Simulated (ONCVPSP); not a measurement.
# Pseudopotential generation for iodine: ONCV, PBE

Aim: build the potential from the settings below, then test how well it stands in for the atom: other configurations, scattering, ghost states and the plane-wave cutoff that it needs.

The numbers are computed with ONCVPSP 4.0.1.1 (patched build) (PBE, scalar-relativistic, spin-unpolarised reference atom).

## Step 1: Settings

Typed settings, in words:

```
element                 : iodine (I, Z = 53)
type                    : optimised norm-conserving Vanderbilt (ONCV)
frozen core             : [Ar] 3d10
valence charge          : 25
reference configuration : 4s2 4p6 4d10 5s2 5p5
partial waves           : 4s+5s: rc 1.30 bohr, ncon 4, nbas 7, qcut 10.6 1/bohr, 2 projectors; 4p+5p: rc 1.55 bohr, ncon 3, nbas 7, qcut 9.1 1/bohr, 3 projectors, debl 0.5 Ha; 4d: rc 1.00 bohr, ncon 3, nbas 6, qcut 8.7 1/bohr, 2 projectors, debl 1.1 Ha
local potential         : polynomial inside 0.65 bohr (lpopt 5, dvloc0 -1 Ha)
core correction         : Teter function, fcfact 5.25, rcfact 1.7
```

The outer shells as boxes (Hund's rule for the drawing; the calculation is spin-unpolarised):

```
[Ar] core
3d [↑↓][↑↓][↑↓][↑↓][↑↓]
4s [↑↓]
4p [↑↓][↑↓][↑↓]
4d [↑↓][↑↓][↑↓][↑↓][↑↓]
5s [↑↓]
5p [↑↓][↑↓][↑ ]
```

An earlier all-electron run gives the scale for the radii.

All-electron outer shells of the reference configuration (PBE, scalar-relativistic, ld1.x):

```
shell  level (eV)  outermost node (bohr)  outermost maximum (bohr)
   3p     -859.35                   0.13                      0.28
   3d     -605.97                      –                      0.23
   4s     -180.60                   0.37                      0.68
   4p     -127.57                   0.37                      0.72
   4d      -50.28                   0.35                      0.78
   5s      -17.41                   0.88                      1.70
   5p       -7.09                   0.96                      2.02
```

## Step 2: Generating the potential

File I.dat:

```
# ATOM AND REFERENCE CONFIGURATION
# atsym  z   nc   nv     iexc    psfile
  I 53.00    6    5        4      upf
#
#   n    l    f
    1    0    2.00
    2    0    2.00
    2    1    6.00
    3    0    2.00
    3    1    6.00
    3    2   10.00
    4    0    2.00
    4    1    6.00
    4    2   10.00
    5    0    2.00
    5    1    5.00
#
# PSEUDOPOTENTIAL AND OPTIMIZATION
# lmax
    2
#
#   l,   rc,      ep,       ncon, nbas, qcut
    0    1.30    0.00    4    7   10.60
    1    1.55    0.00    3    7    9.10
    2    1.00    0.00    3    6    8.70
#
# LOCAL POTENTIAL
# lloc, lpopt,  rc(5),   dvloc0
    4    5    0.65   -1.00
#
# VANDERBILT-KLEINMAN-BYLANDER PROJECTORs
# l, nproj, debl
    0    2    0.40
    1    3    0.50
    2    2    1.10
#
# MODEL CORE CHARGE
# icmod, fcfact, rcfact
    3    5.25    1.70
#
# LOG DERIVATIVE ANALYSIS
# epsh1, epsh2, depsh
   -8.00    5.00    0.04
#
# OUTPUT GRID
# rlmax, drl
    6.00    0.01
#
# TEST CONFIGURATIONS
# ncnf
    4
# nvcnf
#   n    l    f
    5
    4    0    2.00
    4    1    6.00
    4    2   10.00
    5    0    2.00
    5    1    4.00
#
    5
    4    0    2.00
    4    1    6.00
    4    2   10.00
    5    0    2.00
    5    1    3.00
#
    5
    4    0    2.00
    4    1    6.00
    4    2   10.00
    5    0    2.00
    5    1    2.00
#
    5
    4    0    2.00
    4    1    5.00
    4    2   10.00
    5    0    2.00
    5    1    5.00
#
```

Command:

```
$ oncvpsp.x < I.dat > I.out
```

What the program wrote to I.out (without the consistency checks and plot data):

```text
ONCVPSP  (Optimized Norm-Conservinng Vanderbilt PSeudopotential)
scalar-relativistic version 4.0.1.1, modified

#   n    l    f        energy (Ha)
    1    0    2.00    -1.2121791E+03
    2    0    2.00    -1.8728461E+02
    2    1    6.00    -1.6808982E+02
    3    0    2.00    -3.7799889E+01
    3    1    6.00    -3.1580509E+01
    3    2   10.00    -2.2268858E+01
    4    0    2.00    -6.6367360E+00
    4    1    6.00    -4.6880850E+00
    4    2   10.00    -1.8477097E+00
    5    0    2.00    -6.3971309E-01
    5    1    5.00    -2.6040395E-01

Reference configufation results
  iterations    24
  all-electron total energy (Ha)   -7.11639687D+03

Begin loop to  construct optimized pseudo wave functions
and semi-local pseudopoentials for all angular momenta

Calculating optimized projector #   1

 for l=   0

    Fraction of norm inside rc  0.975726
    Optimizing pswf for qcut=  10.61 a_B^-1,  ecut=  56.31 Ha
    Residual kinetic energy error=  6.47D-07 Ha

    Energy error per electron        Cutoff
         Ha          eV             Ha
         0.01000     0.27211       29.80
         0.00100     0.02721       38.24
         0.00010     0.00272       44.77
         0.00001     0.00027       49.89

Calculating optimized projector #   2

 for l=   0

    Fraction of norm inside rc  0.133309
    Optimizing pswf for qcut=  10.61 a_B^-1,  ecut=  56.31 Ha
    Residual kinetic energy error=  2.57D-06 Ha

    Energy error per electron        Cutoff
         Ha          eV             Ha
         0.01000     0.27211       29.13
         0.00100     0.02721       39.35
         0.00010     0.00272       46.90
         0.00001     0.00027       52.67

   Wellstate for l =  1  n =  6
     eigenvalue =   0.2396
     asymptotic potential =   0.7396
     half-point radius =  7.5235

Calculating optimized projector #   1

 for l=   1

    Fraction of norm inside rc  0.987288
    Optimizing pswf for qcut=   9.11 a_B^-1,  ecut=  41.51 Ha
    Residual kinetic energy error=  2.49D-07 Ha

    Energy error per electron        Cutoff
         Ha          eV             Ha
         0.01000     0.27211       23.37
         0.00100     0.02721       28.79
         0.00010     0.00272       33.00
         0.00001     0.00027       36.74

Calculating optimized projector #   2

 for l=   1

    Fraction of norm inside rc  0.130719
    Optimizing pswf for qcut=   9.11 a_B^-1,  ecut=  41.51 Ha
    Residual kinetic energy error=  8.04D-08 Ha

    Energy error per electron        Cutoff
         Ha          eV             Ha
         0.01000     0.27211       19.52
         0.00100     0.02721       25.67
         0.00010     0.00272       30.88
         0.00001     0.00027       34.95

Calculating optimized projector #   3

 for l=   1

    Fraction of norm inside rc  0.044780
    Optimizing pswf for qcut=   9.11 a_B^-1,  ecut=  41.51 Ha
    Residual kinetic energy error=  3.32D-08 Ha

    Energy error per electron        Cutoff
         Ha          eV             Ha
         0.01000     0.27211       16.61
         0.00100     0.02721       23.27
         0.00010     0.00272       28.89
         0.00001     0.00027       33.22

WARNING wellstate: negative energy specified for n= 5 l=  2
WARNING scattering state with energy  0.25000000
WARNING will be used for the first projector

   Wellstate for l =  2  n =  5
     eigenvalue =   0.2500
     asymptotic potential =   0.7500
     half-point radius =  5.3515

Calculating optimized projector #   1

 for l=   2

    Fraction of norm inside rc  0.642560
    Optimizing pswf for qcut=   8.72 a_B^-1,  ecut=  38.01 Ha
    Residual kinetic energy error=  1.53D-02 Ha

    Energy error per electron        Cutoff
         Ha          eV             Ha
         0.01000     0.27211       40.30
         0.00100     0.02721      119.70
         0.00010     0.00272      189.34

Calculating optimized projector #   2

 for l=   2

    Fraction of norm inside rc  0.029374
    Optimizing pswf for qcut=   8.72 a_B^-1,  ecut=  38.01 Ha
    Residual kinetic energy error=  1.58D-03 Ha

    Energy error per electron        Cutoff
         Ha          eV             Ha
         0.01000     0.27211       29.62
         0.00100     0.02721       39.90
         0.00010     0.00272       73.06
         0.00001     0.00027      184.99

Construct Vanderbilt / Kleinmman-Bylander projectors

B matrix Hermiticity error, ll=   0
   1   2    1.5357E-03

  Orthonormal projector coefficients  3.4744E+01  4.1912E+00

B matrix Hermiticity error, ll=   1
   1   2    7.9875E-04
   1   3   -5.1309E-04
   2   3    1.9700E-05

  Orthonormal projector coefficients  2.5034E+01  3.5376E+00  1.0343E-01

B matrix Hermiticity error, ll=   2
   1   2    2.6223E-04

  Orthonormal projector coefficients  4.0117E+01  1.2087E+01

Model core correction analysis
  based on d2Exc/dn_idn_j

d2excae - all-electron derivatives

   -3.723195D-02   -3.432348D-02   -2.767557D-02   -3.248256D-03
   -1.914531D-03
   -3.432358D-02   -3.269597D-02   -2.760402D-02   -3.672836D-03
   -1.972173D-03
   -2.767572D-02   -2.760410D-02   -2.607376D-02   -6.343777D-03
   -3.166504D-03
   -3.248217D-03   -3.672740D-03   -6.343568D-03   -2.411258D-02
   -1.946481D-02
   -1.914546D-03   -1.972163D-03   -3.166443D-03   -1.946472D-02
   -2.014097D-02

d2excps - pseudofunction derivatives with no core correction

   -4.746398D-02   -3.835079D-02   -2.875257D-02   -4.825809D-03
   -2.532511D-03
   -3.835198D-02   -3.584255D-02   -2.967604D-02   -4.379201D-03
   -2.375704D-03
   -2.875287D-02   -2.967612D-02   -2.827272D-02   -6.435650D-03
   -3.302849D-03
   -4.826021D-03   -4.379134D-03   -6.435445D-03   -2.429946D-02
   -1.953693D-02
   -2.532686D-03   -2.375710D-03   -3.302792D-03   -1.953684D-02
   -2.018162D-02

rms 2nd derivative error    2.607311E-03

rmatch, rhocmatch    0.4898   60.7221

Teter function model core charge with specified parameters

d2excps - pseudofunction derivatives with core correction

   -2.693683D-02   -2.575744D-02   -2.203857D-02   -2.546872D-03
   -1.414497D-03
   -2.575742D-02   -2.593839D-02   -2.370913D-02   -3.087150D-03
   -1.562903D-03
   -2.203853D-02   -2.370911D-02   -2.417012D-02   -5.840791D-03
   -2.868666D-03
   -2.546803D-03   -3.087040D-03   -5.840579D-03   -2.399764D-02
   -1.939995D-02
   -1.414485D-03   -1.562878D-03   -2.868603D-03   -1.939986D-02
   -2.010360D-02

rms 2nd derivative error    3.995701E-03

Pseudoatom total energy -299.603722

Diagnostic tests using Vanderbilt-Kleinman-Bylander pseudopotentials
  1 or more projectors used as specified by nproj input data

   l    rcore       rmatch      e in        delta e   norm test  slope test

   0   1.3064656   1.3461327  -6.6367360  -0.0000049   1.0002576   1.0002198
   0   1.3064656   1.3461327  -0.6397131   0.0000166   1.0000510   1.0000231

   1   1.5539585   1.6011401  -4.6880850   0.0000075   1.0003102   1.0002848
   1   1.5539585   1.6011401  -0.2604040   0.0000101   1.0000562   1.0000274
   1   1.5539585   1.6011401   0.2395960   0.0000433   1.0002348   1.0002348

   2   1.0041228   1.0346101  -1.8477097  -0.0001837   1.0002374   1.0001831
   2   1.0041228   1.0346101   0.2500000  -0.0000887   1.0004687   1.0004687

 Testing for bound ghosts
   n   l    E NL Schr. Eq   E Basis Diag.   E Cutoff

   1   0       -6.636741       -6.636714    112.07
       0                       -3.005741    112.07  WARNING - GHOST(-)
   2   0       -0.639696       -0.611352    112.07

   2   1       -4.688077       -4.688067    126.75
   3   1       -0.260394       -0.229980    126.75

   3   2       -1.847893       -1.845650    182.58

 Testing for highly-localized positive-energy ghosts
       l    <radius>/rc     E Basis Diag.   E Cutoff

       1        0.954144       17.028796    126.75  WARNING - GHOST(+)

Test configuration 0

   n   l     f        eae           eps        diff
   1   0  2.0000-1212.17912322
   2   0  2.0000 -187.28460533
   2   1  6.0000 -168.08982013
   3   0  2.0000  -37.79988861
   3   1  6.0000  -31.58050856
   3   2 10.0000  -22.26885795
   4   0  2.0000   -6.63673599   -6.63674093   -4.95D-06
   4   1  6.0000   -4.68808496   -4.68807746    7.49D-06
   4   2 10.0000   -1.84770970   -1.84789337   -1.84D-04
   5   0  2.0000   -0.63971309   -0.63969646    1.66D-05
   5   1  5.0000   -0.26040395   -0.26039382    1.01D-05

    Total energies and differences
      AE_ref= -7.11639687D+03  AE_tst= -7.11639687D+03  dif=  0.00D+00
      PS_ref= -2.99603722D+02  PS_tst= -2.99603722D+02  dif=  2.73D-12
      PSP excitation error= -2.73D-12

Test configuration 1

   n   l     f        eae           eps        diff
   1   0  2.0000-1212.53510118
   2   0  2.0000 -187.63889398
   2   1  6.0000 -168.44431142
   3   0  2.0000  -38.15327342
   3   1  6.0000  -31.93391085
   3   2 10.0000  -22.62227744
   4   0  2.0000   -6.98832530   -6.98865218   -3.27D-04
   4   1  6.0000   -5.03946913   -5.03963199   -1.63D-04
   4   2 10.0000   -2.19812760   -2.19831893   -1.91D-04
   5   0  2.0000   -0.96468162   -0.96467767    3.96D-06
   5   1  4.0000   -0.56407253   -0.56406732    5.21D-06

    Total energies and differences
      AE_ref= -7.11639687D+03  AE_tst= -7.11598780D+03  dif=  4.09D-01
      PS_ref= -2.99603722D+02  PS_tst= -2.99194548D+02  dif=  4.09D-01
      PSP excitation error= -1.05D-04

Test configuration 2

   n   l     f        eae           eps        diff
   1   0  2.0000-1212.94163381
   2   0  2.0000 -188.04228087
   2   1  6.0000 -168.84806038
   3   0  2.0000  -38.55495309
   3   1  6.0000  -32.33562081
   3   2 10.0000  -23.02402976
   4   0  2.0000   -7.38650069   -7.38746300   -9.62D-04
   4   1  6.0000   -5.43720523   -5.43769546   -4.90D-04
   4   2 10.0000   -2.59398567   -2.59418897   -2.03D-04
   5   0  2.0000   -1.32312434   -1.32316499   -4.07D-05
   5   1  3.0000   -0.89966770   -0.89968871   -2.10D-05

    Total energies and differences
      AE_ref= -7.11639687D+03  AE_tst= -7.11525846D+03  dif=  1.14D+00
      PS_ref= -2.99603722D+02  PS_tst= -2.98464997D+02  dif=  1.14D+00
      PSP excitation error= -3.11D-04

Test configuration 3

   n   l     f        eae           eps        diff
   1   0  2.0000-1213.39139915
   2   0  2.0000 -188.48727061
   2   1  6.0000 -169.29358926
   3   0  2.0000  -38.99731861
   3   1  6.0000  -32.77803069
   3   2 10.0000  -23.46651357
   4   0  2.0000   -7.82340321   -7.82537444   -1.97D-03
   4   1  6.0000   -5.87338758   -5.87439798   -1.01D-03
   4   2 10.0000   -3.02725608   -3.02749060   -2.35D-04
   5   0  2.0000   -1.70752607   -1.70766452   -1.38D-04
   5   1  2.0000   -1.26029889   -1.26038672   -8.78D-05

    Total energies and differences
      AE_ref= -7.11639687D+03  AE_tst= -7.11418064D+03  dif=  2.22D+00
      PS_ref= -2.99603722D+02  PS_tst= -2.97386835D+02  dif=  2.22D+00
      PSP excitation error= -6.59D-04

Test configuration 4

   n   l     f        eae           eps        diff
   1   0  2.0000-1213.03623028
   2   0  2.0000 -188.09032461
   2   1  6.0000 -168.90088679
   3   0  2.0000  -38.57989037
   3   1  6.0000  -32.36097404
   3   2 10.0000  -23.04998501
   4   0  2.0000   -7.32099283   -7.33261155   -1.16D-02
   4   1  5.0000   -5.35576184   -5.36165183   -5.89D-03
   4   2 10.0000   -2.47756806   -2.47740560    1.62D-04
   5   0  2.0000   -1.04758899   -1.04776060   -1.72D-04
   5   1  5.0000   -0.61829643   -0.61853650   -2.40D-04

    Total energies and differences
      AE_ref= -7.11639687D+03  AE_tst= -7.11138430D+03  dif=  5.01D+00
      PS_ref= -2.99603722D+02  PS_tst= -2.94584967D+02  dif=  5.02D+00
      PSP excitation error= -6.18D-03
```

Wall time 6 s (1 thread of Neoverse-N1, shared host).

The projector energies used in the d channel were -1.848, 0.250 Ha; the program set a typed value aside.

All-electron and pseudo partial waves u(r) = r·R(r), from the program's wave files:

| r (bohr) | 4s AE | 4s PS | 4p AE | 4p PS |
| --- | --- | --- | --- | --- |
| 0.078 | 0.5123 | 0.1727 | 0.4163 | 0.0404 |
| 0.155 | -0.2545 | 0.3475 | -0.3728 | 0.1533 |
| 0.232 | -0.7782 | 0.5280 | -0.7274 | 0.3232 |
| 0.310 | -0.4936 | 0.7131 | -0.4449 | 0.5294 |
| 0.388 | 0.1394 | 0.8905 | 0.1036 | 0.7426 |
| 0.465 | 0.7281 | 1.0435 | 0.6234 | 0.9341 |
| 0.542 | 1.1301 | 1.1589 | 1.0017 | 1.0862 |
| 0.620 | 1.3324 | 1.2249 | 1.2205 | 1.1864 |
| 0.698 | 1.3701 | 1.2335 | 1.2985 | 1.2271 |
| 0.775 | 1.3011 | 1.1884 | 1.2769 | 1.2119 |
| 0.852 | 1.1730 | 1.0994 | 1.1935 | 1.1507 |
| 0.930 | 1.0178 | 0.9787 | 1.0751 | 1.0545 |
| 1.008 | 0.8596 | 0.8430 | 0.9434 | 0.9379 |
| 1.085 | 0.7132 | 0.7079 | 0.8134 | 0.8153 |
| 1.162 | 0.5829 | 0.5818 | 0.6912 | 0.6950 |
| 1.240 | 0.4694 | 0.4692 | 0.5793 | 0.5824 |
| 1.318 | 0.3743 | 0.3742 | 0.4811 | 0.4827 |
| 1.395 | 0.2970 | 0.2970 | 0.3975 | 0.3980 |
| 1.472 | 0.2344 | 0.2343 | 0.3267 | 0.3266 |
| 1.550 | 0.1833 | 0.1833 | 0.2664 | 0.2663 |
| 1.628 | 0.1428 | 0.1428 | 0.2163 | 0.2163 |
| 1.705 | 0.1112 | 0.1111 | 0.1756 | 0.1755 |
| 1.782 | 0.0863 | 0.0863 | 0.1421 | 0.1420 |
| 1.860 | 0.0666 | 0.0666 | 0.1144 | 0.1143 |
| 1.938 | 0.0513 | 0.0512 | 0.0919 | 0.0919 |
| 2.015 | 0.0395 | 0.0395 | 0.0739 | 0.0739 |

Densities times 4π (e/bohr³); a dash where the program caps the true core:

| r (bohr) | pseudo valence | true core | model core |
| --- | --- | --- | --- |
| 0.078 | 12.77 | – | 310 |
| 0.232 | 27.76 | – | 249 |
| 0.388 | 50.22 | 246.9 | 158 |
| 0.542 | 62.13 | 28.45 | 78.48 |
| 0.698 | 53.1 | 2.698 | 28.68 |
| 0.852 | 32.44 | 0.2521 | 7.274 |
| 1.008 | 16.62 | 0.02305 | 1.014 |
| 1.162 | 8.454 | 0.002229 | 0.03794 |
| 1.318 | 4.61 | 0.0002149 | 0.004303 |
| 1.472 | 2.887 | 2.202e-05 | 0.004272 |
| 1.628 | 2.017 | 2.177e-06 | 0.0001045 |
| 1.782 | 1.514 | 2.11e-07 | 0.0002723 |
| 1.938 | 1.167 | 0 | 0.0001398 |

## Step 3: Transferability, from the output's test configurations

Excitation and ionisation energies from 4s2 4p6 4d10 5s2 5p5, with the error of the potential.

```csv
valence configuration,charge,ΔE all-electron (eV),error AE − PS (meV)
4s2 4p6 4d10 5s2 5p4,+1,11.131,-2.9
4s2 4p6 4d10 5s2 5p3,+2,30.978,-8.5
4s2 4p6 4d10 5s2 5p2,+3,60.307,-18
4s2 4p5 4d10 5s2 5p5,+1,136.399,-168
```

## Step 4: Does it scatter like the atom?

Taken from the files of the generation run. The phase is arctan(r·R′/R) of the radial function R, unwrapped, with energies in Ha. A pole is an energy at which the radial function vanishes at the test radius. The pseudo phase is shifted by a multiple of π to meet the all-electron one at the reference energy. Levels narrower than the energy grid can be missing from the poles. The last column is the largest difference on the grid between −0.5 and +0.5 Ha.

```tsv
channel	radius (bohr)	reference (Ha)	poles AE	poles PS	window around the reference with phases within 0.05 rad (Ha)	largest difference near zero (rad)
s	1.32	-0.64	-6.21	-6.21, -3.00	above -3.0	0.001
p	1.57	-0.26	-4.52	-4.52	the whole range	0.000
d	1.02	-1.85	2.17	2.17	the whole range	0.000
```

Phases (rad) along the scan:

| E (Ha) | s AE | s PS | d AE | d PS |
| --- | --- | --- | --- | --- |
| -7.96 | 1.012 | 4.154 | 1.094 | 1.093 |
| -7.24 | -0.025 | 3.115 | 1.029 | 1.028 |
| -6.52 | -1.445 | 1.696 | 0.938 | 0.937 |
| -5.80 | -1.660 | 1.482 | 0.801 | 0.801 |
| -5.08 | -1.750 | 1.391 | 0.584 | 0.583 |
| -4.36 | -1.816 | 1.325 | 0.232 | 0.232 |
| -3.64 | -1.879 | 1.261 | -0.253 | -0.254 |
| -2.92 | -1.954 | -1.948 | -0.708 | -0.708 |
| -2.20 | -2.055 | -2.055 | -1.012 | -1.012 |
| -1.48 | -2.210 | -2.210 | -1.201 | -1.201 |
| -0.76 | -2.478 | -2.478 | -1.324 | -1.324 |
| -0.04 | -2.951 | -2.951 | -1.410 | -1.410 |
| 0.68 | -3.561 | -3.560 | -1.474 | -1.474 |
| 1.40 | -3.999 | -3.997 | -1.525 | -1.525 |
| 2.12 | -4.241 | -4.240 | -1.568 | -1.568 |
| 2.84 | -4.382 | -4.381 | -1.607 | -1.607 |
| 3.56 | -4.471 | -4.470 | -1.642 | -1.642 |
| 4.28 | -4.534 | -4.533 | -1.677 | -1.677 |
| 5.00 | -4.580 | -4.579 | -1.713 | -1.713 |

## Step 5: Plane-wave cutoff and ghosts

Read off the output, the cutoffs (Ha) at which the residual kinetic energy of the hardest occupied pseudo-wave falls to 1 and 0.1 mHa per electron: 120 Ha and 189 Ha.

The program's own ghost test: GHOST(-) flagged for s at -81.8 eV; GHOST(+) flagged for p at 463.4 eV.

Cutoff (Ha) at which the first wave of each channel reaches a given error (Ha per electron):

| error | s | p | d |
| --- | --- | --- | --- |
| 1.0e-02 | 29.8 | 23.4 | 40.3 |
| 3.2e-03 | 34.2 | 26.1 | 70.6 |
| 1.0e-03 | 38.2 | 28.8 | 119.7 |
| 3.2e-04 | 41.5 | 31.0 | 136.7 |
| 1.0e-04 | 44.8 | 33.0 | 189.3 |

## Step 6: Outcome

| quantity | value |
| --- | --- |
| cutoffs for 1 and 0.1 mHa per electron, occupied waves | 120 Ha and 189 Ha |
| bound ghosts | s at -81.79 eV |
| GHOST(+) flags | p at 463 eV |
| largest test error (AE − PS) | -168 meV, for 4s2 4p5 4d10 5s2 5p5 |
| largest phase difference near zero energy, channels read | 0.001 rad |
| rms error of d²Exc/dn², without and with the model core | 2.61 and 4.00 mHa |
| projector energies reset by the program | d: -1.848, 0.250 Ha |

It has a bound ghost (s), a state that the atom doesn't have, and that rules the file out. The worst unpolarised test, 4s2 4p5 4d10 5s2 5p5, is off by 168 meV on 136.4 eV; by total energies transferability rates as fair for so large an energy. That test lies far up in energy; among those under 40 eV, nearer to bonding, the largest error is 8.5 meV. By its cutoff, 120 Ha for the looser tolerance, it is very hard. At the looser tolerance the 4d wave is the slowest; 5s needs 39 Ha. Near zero energy the phases of the channels with partial waves agree within 0.001 rad. The pseudo curves have a pole with no partner nearby in the atom's: s at -3.00 Ha. The program also flags highly localised states, GHOST(+) (p). These are tests on the free atom; a crystal test is still owed.
